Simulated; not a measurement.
# Ca4CS2: from a guess to a relaxed structure, part 2 of 3

Aim: relax a trial structure of Ca4CS2 and see where it ends.

DFT PBE, scalar-relativistic, plane waves, PAW. Earlier steps stand in the parts before.

### 4 Coarse relaxation

input.yaml

```yaml
crystal:
  lattice:
    - [-2.5245, 2.5245, 5.29059505]
    - [2.5245, -2.5245, 5.29059505]
    - [2.5245, 2.5245, -5.29059505]
  atoms:
    - { symbol: Ca, position: [0.0, 0.5, 0.5] }
    - { symbol: Ca, position: [0.5, 0.0, 0.5] }
    - { symbol: Ca, position: [0.25, 0.75, 0.5] }
    - { symbol: Ca, position: [0.75, 0.25, 0.5] }
    - { symbol: C, position: [0.0, 0.0, 0.0] }
    - { symbol: S, position: [0.64375, 0.64375, 0.0] }
    - { symbol: S, position: [0.35625, 0.35625, 0.0] }
basis:
  ecutwfc: 420
kpoints:
  mp_grid: { grid: [6, 6, 6] }
hamiltonian:
  xc: pbe
scf:
  occupations: { method: gaussian, width: 0.1 }
  lower_state_search: "off"
output:
  forces: true
  stress: true
  eigenvalues: true
relax:
  adjacent_minimum: "off"
  f_tol: 0.04
  max_steps: 70
  cell: { stress_tol: 0.4 }
```

Command:

```console
> dft run input.yaml --threads 1 --pin off --max-ram 2560MiB --backend cpu --events-out ev --progress --plain --runs-dir out
```

Log:

```text
Warning: RAYON_NUM_THREADS=1 ignored (pool sized by the plan → 1); use --threads N
Engine: dft, x86_64-unknown-linux-gnu
Pseudopotentials: kind: paw
Pseudopotential: Ca, paw, valence charge 10, recommended cutoff 420 eV (normal), Ca.paw
Pseudopotential: C, paw, valence charge 4, recommended cutoff 420 eV (normal), C.paw
Pseudopotential: S, paw, valence charge 6, recommended cutoff 420 eV (normal), S.paw
Functional definition: PBE
  parameter kappa = 0.804
  parameter beta = 0.06672455060314922
  exchange = pbe_x(kappa = kappa, mu = beta*pi^2/3)
  correlation = pbe_c(beta = beta)
Crystal: 7 atoms, lattice volume = 134.870 Å³
Basis set: ecut = 420 eV, 2629 PW (Γ), exchange–correlation on 90×90×90 points (8 copies of the dense FFT grid, shifted against one another)
Bands: 35, of which v1, the nominal top of the filled ones, is band 28 counted from 1 (27 counted from 0)
Symmetry: 16 space group operations
Space group: I4/mmm (ITA 139), of the structure as read, at distance tolerance 5.1e-5 Å
k-points: 30 of 216
Non-local potential: Ca, projectors of the file, l = 0: 3, l = 1: 2, l = 2: 2
Non-local potential: C, projectors of the file, l = 0: 2, l = 1: 2, l = 2: 1
Non-local potential: S, projectors of the file, l = 0: 2, l = 1: 2, l = 2: 2
PAW form: soft (Blöchl's): semilocal exchange-correlation on the pseudo side does not see the compensation charge
PAW one-centre angular grid: Ca, 110 points (default); XC on 64 Gauss nodes
PAW one-centre angular grid: C, 110 points (default); XC on 64 Gauss nodes
PAW one-centre angular grid: S, 110 points (default); XC on 64 Gauss nodes
Initial density: superposition of atomic densities (neutral atoms: chi_scale 0, normalization atom), corrected by the library's trained network
Initial wavefunctions: pseudopotential atomic-orbital guess
Functional: x = pbe(κ = 0.804, μ = 0.2195149727645171), c = pbe(β = 0.06672455060314922)
SCF iter   1: F=—  HF=-9324.522404 eV  |F-HF|=—  |Δ(HF+E_count)|=         —  Δρ=3.94e-3  dr2=3.28e-2  ethr=1.77e-3  ⟨swp⟩=10.3  Hψ=5535  notcnv=0
preconditioner: auto → Resta (q_TF=auto, 2.357 Å⁻¹)  ε∞=6.2  [insulator: Δε(μ)=0.134 eV  Ē_g=6.875 eV  σ=0.100 eV  W_gap=0.66  n_scr=30 (ndim 8)  ℏωp=15.7 eV  f_vac=0.000  D(μ)=1.18/eV (n_scr^D=2)  ε∞_Penn≈6.2]
SCF iter   2: F=—  HF=-9324.521082 eV  |F-HF|=—  |Δ(HF+E_count)|=   1.32e-3  Δρ=2.21e-3  dr2=8.40e-3  ethr=5.85e-5  ⟨swp⟩=2.7  Hψ=2020  notcnv=0
SCF iter   3: F=—  HF=-9324.521241 eV  |F-HF|=—  |Δ(HF+E_count)|=   1.59e-4  Δρ=7.68e-4  dr2=1.23e-3  ethr=1.50e-5  ⟨swp⟩=2.0  Hψ=1302  notcnv=0
SCF iter   4: F=—  HF=-9324.521282 eV  |F-HF|=—  |Δ(HF+E_count)|=   4.08e-5  Δρ=2.09e-4  dr2=6.97e-5  ethr=2.20e-6  ⟨swp⟩=2.6  Hψ=1485  notcnv=0
SCF iter   5: F=—  HF=-9324.521321 eV  |F-HF|=—  |Δ(HF+E_count)|=   3.92e-5  Δρ=4.24e-5  dr2=1.84e-6  ethr=1.24e-7  ⟨swp⟩=2.0  Hψ=1555  notcnv=0
SCF iter   6: F=—  HF=-9324.521322 eV  |F-HF|=—  |Δ(HF+E_count)|=   1.26e-6  Δρ=1.19e-5  dr2=2.01e-7  ethr=3.29e-9  ⟨swp⟩=2.0  Hψ=1741  notcnv=0
SCF iter   7: F=-9324.521322 eV  HF=-9324.521322 eV  |F-HF|=1.62e-9  |Δ(HF+E_count)|=   9.64e-8  Δρ=1.76e-6  dr2=5.65e-9  ethr=1.79e-10  ⟨swp⟩=9.2  Hψ=4117  notcnv=0
SCF 1 converged in 7 iterations: F = -9324.521322 eV  dr2 = 5.65e-9
relax step   1: F+E_penalty+E_count = -9324.52132228 eV  Δ(F+E_penalty+E_count) = +0.000e0 eV  max|allowed force component| = 7.329e-1 eV/Å  Δτ_max = 0.0000 Å  P = +6.640 GPa  Ω = 134.870 Å³  (7 SCF iters, dr2 threshold 1.00e-7 eV, accepted)
Crystal: 7 atoms, lattice volume = 138.892 Å³
Basis set: ecut = 420 eV, 2679 PW (Γ), exchange–correlation on 90×90×90 points (8 copies of the dense FFT grid, shifted against one another)
Initial density: handed on by an earlier stage of this run
Initial wavefunctions: those handed on with the density
iter 1 solved again at ethr=2.09e-4 eV; its pass at ethr=3.10e-3 eV (dr2=1.17e-1 eV) is discarded
SCF iter   1: F=—  HF=-9325.678803 eV  |F-HF|=—  |Δ(HF+E_count)|=         —  Δρ=6.21e-3  dr2=1.20e-1  ethr=2.09e-4  ⟨swp⟩=1.1  Hψ=5463  notcnv=0
preconditioner: auto → Kerker (q_TF=auto, 2.345 Å⁻¹)  [metal: Δε(μ)=0.047 eV  Ē_g=7.011 eV  σ=0.100 eV  W_gap=0.25  n_scr=32 (ndim 8)  ℏωp=15.4 eV  f_vac=0.000  D(μ)=1.09/eV (n_scr^D=2)]
SCF iter   2: F=—  HF=-9325.664332 eV  |F-HF|=—  |Δ(HF+E_count)|=   1.45e-2  Δρ=3.12e-3  dr2=1.88e-2  ethr=2.09e-4  ⟨swp⟩=2.0  Hψ=1402  notcnv=0
SCF iter   3: F=—  HF=-9325.661993 eV  |F-HF|=—  |Δ(HF+E_count)|=   2.34e-3  Δρ=1.60e-3  dr2=5.22e-3  ethr=3.36e-5  ⟨swp⟩=2.0  Hψ=1353  notcnv=0
SCF iter   4: F=—  HF=-9325.660701 eV  |F-HF|=—  |Δ(HF+E_count)|=   1.29e-3  Δρ=4.09e-4  dr2=4.62e-4  ethr=9.32e-6  ⟨swp⟩=2.0  Hψ=1464  notcnv=0
SCF iter   5: F=—  HF=-9325.660656 eV  |F-HF|=—  |Δ(HF+E_count)|=   4.46e-5  Δρ=7.75e-5  dr2=1.30e-5  ethr=8.26e-7  ⟨swp⟩=2.6  Hψ=1628  notcnv=0
SCF iter   6: F=—  HF=-9325.660659 eV  |F-HF|=—  |Δ(HF+E_count)|=   2.78e-6  Δρ=1.91e-5  dr2=1.02e-6  ethr=2.32e-8  ⟨swp⟩=2.3  Hψ=1592  notcnv=0
SCF iter   7: F=-9325.660659 eV  HF=-9325.660659 eV  |F-HF|=2.70e-9  |Δ(HF+E_count)|=   7.35e-8  Δρ=4.83e-6  dr2=5.48e-8  ethr=1.25e-9  ⟨swp⟩=8.1  Hψ=4225  notcnv=0
SCF 2 converged in 7 iterations: F = -9325.660659 eV  dr2 = 5.48e-8
relax step   2: F+E_penalty+E_count = -9325.66065896 eV  Δ(F+E_penalty+E_count) = -1.139e0 eV  max|allowed force component| = 1.740e-1 eV/Å  Δτ_max = 0.0382 Å  P = +5.553 GPa  Ω = 138.892 Å³  energy of the carried Pulay correction = -1.027e-3 eV  (7 SCF iters, dr2 threshold 7.00e-7 eV, accepted)
Crystal: 7 atoms, lattice volume = 143.349 Å³
Basis set: ecut = 420 eV, 2807 PW (Γ), exchange–correlation on 90×90×90 points (8 copies of the dense FFT grid, shifted against one another)
iter 1 solved again at ethr=9.11e-5 eV; its pass at ethr=3.10e-3 eV (dr2=5.10e-2 eV) is discarded
SCF iter   1: F=—  HF=-9326.427700 eV  |F-HF|=—  |Δ(HF+E_count)|=         —  Δρ=4.27e-3  dr2=5.30e-2  ethr=9.11e-5  ⟨swp⟩=1.0  Hψ=5446  notcnv=0
preconditioner: auto → Kerker (q_TF=auto, 2.333 Å⁻¹)  [metal: Δε(μ)=0.035 eV  Ē_g=7.025 eV  σ=0.100 eV  W_gap=0.19  n_scr=32 (ndim 8)  ℏωp=15.2 eV  f_vac=0.000  D(μ)=1.06/eV (n_scr^D=2)]
SCF iter   2: F=—  HF=-9326.421530 eV  |F-HF|=—  |Δ(HF+E_count)|=   6.17e-3  Δρ=2.17e-3  dr2=9.52e-3  ethr=9.11e-5  ⟨swp⟩=2.0  Hψ=1352  notcnv=0
SCF iter   3: F=—  HF=-9326.420473 eV  |F-HF|=—  |Δ(HF+E_count)|=   1.06e-3  Δρ=1.14e-3  dr2=2.63e-3  ethr=1.70e-5  ⟨swp⟩=2.0  Hψ=1286  notcnv=0
SCF iter   4: F=—  HF=-9326.419945 eV  |F-HF|=—  |Δ(HF+E_count)|=   5.27e-4  Δρ=3.53e-4  dr2=3.20e-4  ethr=4.70e-6  ⟨swp⟩=2.0  Hψ=1183  notcnv=0
SCF iter   5: F=—  HF=-9326.419915 eV  |F-HF|=—  |Δ(HF+E_count)|=   3.04e-5  Δρ=6.41e-5  dr2=1.23e-5  ethr=5.71e-7  ⟨swp⟩=2.0  Hψ=1322  notcnv=0
SCF iter   6: F=-9326.419916 eV  HF=-9326.419916 eV  |F-HF|=1.36e-7  |Δ(HF+E_count)|=   9.22e-7  Δρ=1.27e-5  dr2=5.06e-7  ethr=1.25e-9  ⟨swp⟩=4.9  Hψ=5546  notcnv=0
SCF 3 converged in 6 iterations: F = -9326.419916 eV  dr2 = 5.06e-7
relax step   3: F+E_penalty+E_count = -9326.41991555 eV  Δ(F+E_penalty+E_count) = -7.593e-1 eV  max|allowed force component| = 6.166e-2 eV/Å  Δτ_max = 0.0006 Å  P = +4.401 GPa  Ω = 143.349 Å³  energy of the carried Pulay correction = -2.129e-3 eV  (6 SCF iters, dr2 threshold 7.00e-7 eV, accepted)
[... from here on, the SCF cycles and remarks between the steps are left out ...]
relax step   4: F+E_penalty+E_count = -9326.92593573 eV  Δ(F+E_penalty+E_count) = -5.060e-1 eV  max|allowed force component| = 1.168e-1 eV/Å  Δτ_max = 0.0118 Å  P = +2.804 GPa  Ω = 148.957 Å³  energy of the carried Pulay correction = -3.468e-3 eV  (6 SCF iters, dr2 threshold 7.00e-7 eV, accepted)
relax step   5: F+E_penalty+E_count = -9327.21380671 eV  Δ(F+E_penalty+E_count) = -2.879e-1 eV  max|allowed force component| = 2.168e-1 eV/Å  Δτ_max = 0.0560 Å  P = +1.545 GPa  Ω = 155.295 Å³  energy of the carried Pulay correction = -4.919e-3 eV  (6 SCF iters, dr2 threshold 7.00e-7 eV, accepted)
relax step   6: F+E_penalty+E_count = -9327.34156513 eV  Δ(F+E_penalty+E_count) = -1.278e-1 eV  max|allowed force component| = 4.862e-2 eV/Å  Δτ_max = 0.0199 Å  P = +0.561 GPa  Ω = 159.811 Å³  energy of the carried Pulay correction = -5.915e-3 eV  (6 SCF iters, dr2 threshold 7.00e-7 eV, accepted)
relax step   7: F+E_penalty+E_count = -9327.34802681 eV  Δ(F+E_penalty+E_count) = -6.462e-3 eV  max|allowed force component| = 2.031e-3 eV/Å  Δτ_max = 0.0033 Å  P = +0.113 GPa  Ω = 161.544 Å³  energy of the carried Pulay correction = -6.290e-3 eV  (6 SCF iters, dr2 threshold 7.00e-7 eV, accepted)
relax step   8: F+E_penalty+E_count = -9327.42802336 eV  Δ(F+E_penalty+E_count) = -8.000e-2 eV  max|allowed force component| = 1.188e-3 eV/Å  Δτ_max = 0.0000 Å  P = +0.659 GPa  Ω = 161.544 Å³  stress off target by 1.52e0 GPa  SCF on the basis re-selected at this cell (its energy is not comparable with the rows above)  (7 SCF iters)
relax step   9: F+E_penalty+E_count = -9327.44322938 eV  Δ(F+E_penalty+E_count) = -1.521e-2 eV  max|allowed force component| = 4.652e-2 eV/Å  Δτ_max = 0.0185 Å  P = +0.213 GPa  Ω = 164.703 Å³  energy of the carried Pulay correction = -6.938e-4 eV  (6 SCF iters, dr2 threshold 7.00e-7 eV, accepted)
relax step  10: F+E_penalty+E_count = -9327.44445212 eV  Δ(F+E_penalty+E_count) = -1.223e-3 eV  max|allowed force component| = 1.761e-2 eV/Å  Δτ_max = 0.0082 Å  P = -0.045 GPa  Ω = 165.701 Å³  energy of the carried Pulay correction = -9.337e-4 eV  (6 SCF iters, dr2 threshold 4.38e-7 eV, accepted)
iter 1 solved again at ethr=9.89e-6 eV; its pass at ethr=3.10e-3 eV (dr2=5.54e-3 eV) is discarded
SCF iter   1: F=—  HF=-9327.445229 eV  |F-HF|=—  |Δ(HF+E_count)|=         —  Δρ=4.72e-5  dr2=1.11e-6  ethr=9.89e-6  ⟨swp⟩=2.6  Hψ=7337  notcnv=0
eigensolver tolerance schedule: the retry pair's looser diagonalisation over-reported the residual by 4967.58 of it (diagonalisation noise at an unbounded share of the residual, at the tolerance the schedule requests for it); recorded, not acted on — ethr = c·dr2/N_el stays at c = 1.0e-1
preconditioner: auto → Kerker (q_TF=auto, 2.277 Å⁻¹)  [metal: Δε(μ)=0.013 eV  Ē_g=6.828 eV  σ=0.100 eV  W_gap=0.08  n_scr=32 (ndim 8)  ℏωp=14.1 eV  f_vac=0.000  D(μ)=1.85/eV (n_scr^D=10)]
SCF iter   2: F=—  HF=-9327.445453 eV  |F-HF|=—  |Δ(HF+E_count)|=   2.25e-4  Δρ=2.48e-5  dr2=1.96e-7  ethr=1.99e-9  ⟨swp⟩=2.8  Hψ=2162  notcnv=0
SCF iter   3: F=—  HF=-9327.445454 eV  |F-HF|=—  |Δ(HF+E_count)|=   9.93e-7  Δρ=9.02e-6  dr2=2.44e-8  ethr=3.50e-10  ⟨swp⟩=2.0  Hψ=1379  notcnv=0
iter 4 did not close the SCF: its close was put off for the readings that it lacked (scf_convergence_deferred on its scf_iter line)
SCF iter   4: F=-9327.445454 eV  HF=-9327.445454 eV  |F-HF|=4.83e-9  |Δ(HF+E_count)|=   1.62e-7  Δρ=1.78e-6  dr2=2.09e-9  ethr=4.36e-11  ⟨swp⟩=2.0  Hψ=1350  notcnv=0
iter 5 did not close the SCF: its close was put off for the readings that it lacked (scf_convergence_deferred on its scf_iter line)
SCF iter   5: F=-9327.445454 eV  HF=-9327.445454 eV  |F-HF|=1.82e-11  |Δ(HF+E_count)|=   5.21e-9  Δρ=3.42e-7  dr2=4.42e-10  ethr=3.73e-12  ⟨swp⟩=2.2  Hψ=1615  notcnv=0
SCF iter   6: F=-9327.445454 eV  HF=-9327.445454 eV  |F-HF|=1.64e-11  |Δ(HF+E_count)|=  5.64e-11  Δρ=1.20e-7  dr2=5.02e-11  ethr=1.00e-12  ⟨swp⟩=3.5  Hψ=3355  notcnv=0
SCF 11 converged in 6 iterations: F = -9327.445454 eV  dr2 = 5.02e-11
relax step  11: F+E_penalty+E_count = -9327.44545441 eV  Δ(F+E_penalty+E_count) = -1.002e-3 eV  max|allowed force component| = 1.763e-2 eV/Å  Δτ_max = 0.0000 Å  P = -0.044 GPa  Ω = 165.701 Å³  stress off target by 6.56e-2 GPa  SCF on the basis re-selected at this cell (its energy is not comparable with the rows above)  (6 SCF iters)
basis re-selected at this cell: Δ(F+E_penalty+E_count) = -1.002e-3 eV, ΔP = +0.000 GPa vs the last step (what re-selecting the basis moved, of the pressure what is left beyond the Pulay correction that the steps carried, after the strain that the cell walked since its last selection, with what the two solves' SCF thresholds leave and, on support functions, any second-order correction that the steps lacked; it is no measure of the basis error at this ecutwfc). This SCF's stress stands 6.56e-2 GPa from its target on what of the cell is left free (relax.cell.stress_tol is 4.00e-1 GPa) and its largest allowed force component is 1.76e-2 eV/Å (relax.f_tol is 4.00e-2 eV/Å): within both
SCF converged after 6 iterations
Free energy (F): -9327.445454 eV
Harris-Foulkes:  -9327.445454 eV  (|F-HF|=1.64e-11)
Internal energy: -9327.436202 eV  (E = F + TS)
E sigma→0 (E₀):  -9327.440828 eV
Entropy (-TS):   -0.009252 eV (-1.322 meV/atom)
Fermi energy:    8.029378 eV
--- Per-component energies (eV) ---
  E_band       = -565.909086
  E_kinetic    = 1412.739669
  E_local      = -3332.500844  (includes V_loc(G=0)·N_el)
  E_nonlocal   = 338.740312
  E_hartree    = 1104.864058
  E_xc         = -792.732810
  E_vxc        = -921.147020  (∫ρ·V_xc dr)
  E_paw        = -4732.331896  (= ΣΔE_a)
  E_vpaw       = -273.469503  (= ΣTr[D̂ρ^β])
  E_aug_tail   = -0.000018  (compensation charges beyond the density's cutoff)
  E_ewald      = -3326.214673
  E_smearing   = -0.009252  (= −TS)
  E_closure    = 0.000000  (closes the sum)
  Σ components = -9327.445454   (vs F -9327.445454, Δ=0.00e0)
--- Forces (eV/Å), atoms counted from 1 ---
  atom   1  Ca     0.00000000     0.00000000     0.00000000
  atom   2  Ca    -0.00000000     0.00000000     0.00000000
  atom   3  Ca     0.00000000     0.00000000     0.00000000
  atom   4  Ca     0.00000000     0.00000000     0.00000000
  atom   5  C      0.00000000     0.00000000     0.00000000
  atom   6  S      0.00000000    -0.00000000     0.01763352
  atom   7  S      0.00000000    -0.00000000    -0.01763352
  max |Σ_I F_I| component: 3.25e-18 eV/Å
--- Stress (GPa, compression-positive) ---
       -0.065570      -0.000000       0.000000
       -0.000000      -0.065570       0.000000
        0.000000       0.000000      -0.002302
  P = ⅓ Tr σ = -0.0445 GPa (-0.445 kbar)
--- Band table (eV; the first three rows and the last of 30) ---
  k-point 0: bands = ["-34.4860", "-34.4435", "-32.9915", "-32.9488", "-15.6315", "-15.5997", "-15.5997", "-15.5429", "-15.3865", "-15.3865", "-14.2279", "-14.1853", "-14.1681", "-14.1681", "-13.7330", "-13.7330", "-6.0667", "-5.7222", "-0.4575", "2.5685", "3.4673", "3.4673", "3.4788", "3.4788", "3.6180", "7.3708", "7.5156", "7.9802", "8.2582", "8.2582", "8.6448", "9.4055", "9.8191", "9.9491", "10.2461"]
  k-point 1: bands = ["-34.4806", "-34.4487", "-32.9861", "-32.9541", "-15.6279", "-15.6075", "-15.5507", "-15.5408", "-15.4567", "-15.3798", "-14.2200", "-14.1934", "-14.1923", "-14.1245", "-13.7924", "-13.7077", "-5.9813", "-5.7205", "-0.2752", "2.6887", "3.3017", "3.3186", "3.4365", "3.4760", "3.7049", "7.1588", "7.3704", "7.6830", "8.0466", "8.5206", "8.9772", "9.4423", "10.0064", "10.1213", "10.1329"]
  k-point 2: bands = ["-34.4698", "-34.4591", "-32.9752", "-32.9646", "-15.6472", "-15.5960", "-15.5938", "-15.5660", "-15.4209", "-15.3666", "-14.2517", "-14.2062", "-14.2040", "-14.0461", "-13.8996", "-13.6460", "-5.8136", "-5.7186", "0.1412", "2.7133", "2.9588", "3.2644", "3.3311", "3.5614", "3.8575", "6.5886", "6.7435", "6.7953", "8.2593", "8.6566", "9.2200", "9.5821", "9.7350", "9.9505", "9.9576"]
  k-point 29: bands = ["-34.4859", "-34.4436", "-32.9917", "-32.9486", "-15.6160", "-15.6000", "-15.6000", "-15.5549", "-15.3863", "-15.3863", "-14.2489", "-14.1700", "-14.1678", "-14.1678", "-13.7331", "-13.7331", "-5.9414", "-5.8488", "-0.4809", "2.9021", "3.3379", "3.3974", "3.3974", "3.5441", "3.5441", "6.7692", "8.0141", "8.0591", "8.2157", "8.2157", "8.3303", "9.6184", "10.0892", "10.1225", "10.5389"]
--- Relaxed structure (9 steps of the walk, 9 accepted, 2 SCFs on fresh bases) ---
  F+E_penalty+E_count = -9327.44545441 eV   max|allowed force component| = 1.763e-2 eV/Å   (the final SCF, on the basis selected at the relaxed cell)
  cell:  # Å, volume = 165.7012 Å³
    - [-2.465048973020583, 2.465048973020583, 6.817335580856427]
    - [2.465048973020583, -2.465048973020583, 6.817335580856427]
    - [2.465048973020583, 2.465048973020583, -6.817335580856427]
  atoms:
    - { symbol: Ca, position: [2.342058285345987e-20, 0.5000000000000001, 0.5000000000000001] }
    - { symbol: Ca, position: [0.5000000000000001, 2.342058285345688e-20, 0.5000000000000001] }
    - { symbol: Ca, position: [0.24999999999999994, 0.7500000000000001, 0.5000000000000001] }
    - { symbol: Ca, position: [0.7500000000000001, 0.24999999999999994, 0.5000000000000001] }
    - { symbol: C, position: [2.3420582853459755e-20, 2.3420582853458918e-20, -8.918896673075422e-34] }
    - { symbol: S, position: [0.650245495899504, 0.650245495899504, 2.463935347491989e-33] }
    - { symbol: S, position: [0.34975450410049613, 0.34975450410049613, 2.297378164400098e-33] }
```

Run time: 3.8 min. Hardware: 1 thread of Intel Xeon at 2.50GHz (Skylake/Cascade Lake), shared host; peak memory 0.56 GiB.

Step by step:

```
step  E - E(step 1) (eV/cell)  largest force component (eV/Å)  pressure (GPa)  volume (Å³)
   1                   0.0000                          0.7329            6.64       134.87
   2                  -1.1393                          0.1740            5.55       138.89
   3                  -1.8986                          0.0617            4.40       143.35
   4                  -2.4046                          0.1168            2.80       148.96
   5                  -2.6925                          0.2168            1.55       155.30
   6                  -2.8202                          0.0486            0.56       159.81
   7                  -2.8267                          0.0020            0.11       161.54
   8                  -2.9067                          0.0012            0.66       161.54
   9                  -2.9219                          0.0465            0.21       164.70
  10                  -2.9231                          0.0176           -0.04       165.70
  11                  -2.9241                          0.0176           -0.04       165.70
```

Step 1 is the start. Steps 8, 11 each repeat the geometry before them on a plane-wave basis chosen anew, so the energy can jump there without any move.

Lengths and angles in the start's conventional setting:

|  | before | after | change |
| --- | --- | --- | --- |
| a (Å) | 5.049 | 4.930 | -2.4 % |
| b (Å) | 5.049 | 4.930 | -2.4 % |
| c (Å) | 10.581 | 13.635 | +28.9 % |
| volume (Å³/atom) | 19.27 | 23.67 | +22.9 % |
| shortest distance (Å) | 2.525 | 2.465 | -2.4 % |
| space group (0.01 Å) | I4/mmm | I4/mmm | same |

Forces and stress were held to the start's 16 operations: a distortion of lower symmetry was not tested.

### 5 Spin check on a coarse mesh

input.yaml

```yaml
crystal:
  lattice:
    - [-2.465048973, 2.465048973, 6.8173355809]
    - [2.465048973, -2.465048973, 6.8173355809]
    - [2.465048973, 2.465048973, -6.8173355809]
  atoms:
    - { symbol: Ca, position: [0.0, 0.5, 0.5] }
    - { symbol: Ca, position: [0.5, 0.0, 0.5] }
    - { symbol: Ca, position: [0.25, 0.75, 0.5] }
    - { symbol: Ca, position: [0.75, 0.25, 0.5] }
    - { symbol: C, position: [0.0, 0.0, 0.0], spin: 1.0 }
    - { symbol: S, position: [0.6502454959, 0.6502454959, 0.0] }
    - { symbol: S, position: [0.3497545041, 0.3497545041, 0.0] }
basis:
  ecutwfc: 420
kpoints:
  mp_grid: { grid: [6, 6, 6] }
hamiltonian:
  xc: pbe
scf:
  occupations: { method: gaussian, width: 0.1 }
  lower_state_search: "off"
output:
  forces: true
  stress: true
  eigenvalues: true
  populations: true
magnetization:
  spin_polarized: true
```

Command:

```console
> dft run input.yaml --threads 1 --pin off --max-ram 2560MiB --backend cpu --events-out ev --progress --plain --runs-dir out
```

Log, shortened:

```text
[...]
SCF converged after 17 iterations
Magnetization: 0.0000 μB (28.0000 up, 28.0000 down)
Absolute magnetization: 0.0000 μB (∫|ρ↑−ρ↓|, with the PAW one-centre terms)
Spin contamination: 0.0000 ħ² per cell (⟨S²⟩ above its minimum at these occupations)
[...]
Free energy (F): -9327.445454 eV
[...]
E sigma→0 (E₀):  -9327.440828 eV
Entropy (-TS):   -0.009252 eV (-1.322 meV/atom)
Fermi energy:    8.029378 eV
[...]
        0.000000       0.000000      -0.002293
  P = ⅓ Tr σ = -0.0445 GPa (-0.445 kbar)
--- Band table (eV; the first three rows and the last of 60) ---
[...]
--- Löwdin populations: 7 sites ---
  site symbol       q [e]    m [muB]
     0     Ca      8.4632    -0.0000
     1     Ca      8.4632    -0.0000
     2     Ca      8.4736     0.0000
     3     Ca      8.4736     0.0000
     4      C      5.8593    -0.0000
     5      S      7.2233    -0.0000
     6      S      7.2233    -0.0000
  spilling = 0.032505 (of n_electrons = 56.000000)
```

Wall time 91 s (1 thread of Intel Xeon at 2.50GHz (Skylake/Cascade Lake), shared host); peak memory 0.59 GiB.

Per atom:

| atom | Löwdin electrons |
| --- | --- |
| Ca1 | 8.46 |
| Ca2 | 8.46 |
| Ca3 | 8.47 |
| Ca4 | 8.47 |
| C5 | 5.86 |
| S6 | 7.22 |
| S7 | 7.22 |

The Löwdin counts miss 1.82 of the 56 electrons, which the atomic orbitals do not span, so they are no charges.

The same cell is solved with trial moments on C. The largest site moment that stays is 0.00 μB and the cell's total 0.00 μB. The workflow keeps spin only above 0.25 μB on a site, so the next run goes without spin.

[end of part 2 of 3]
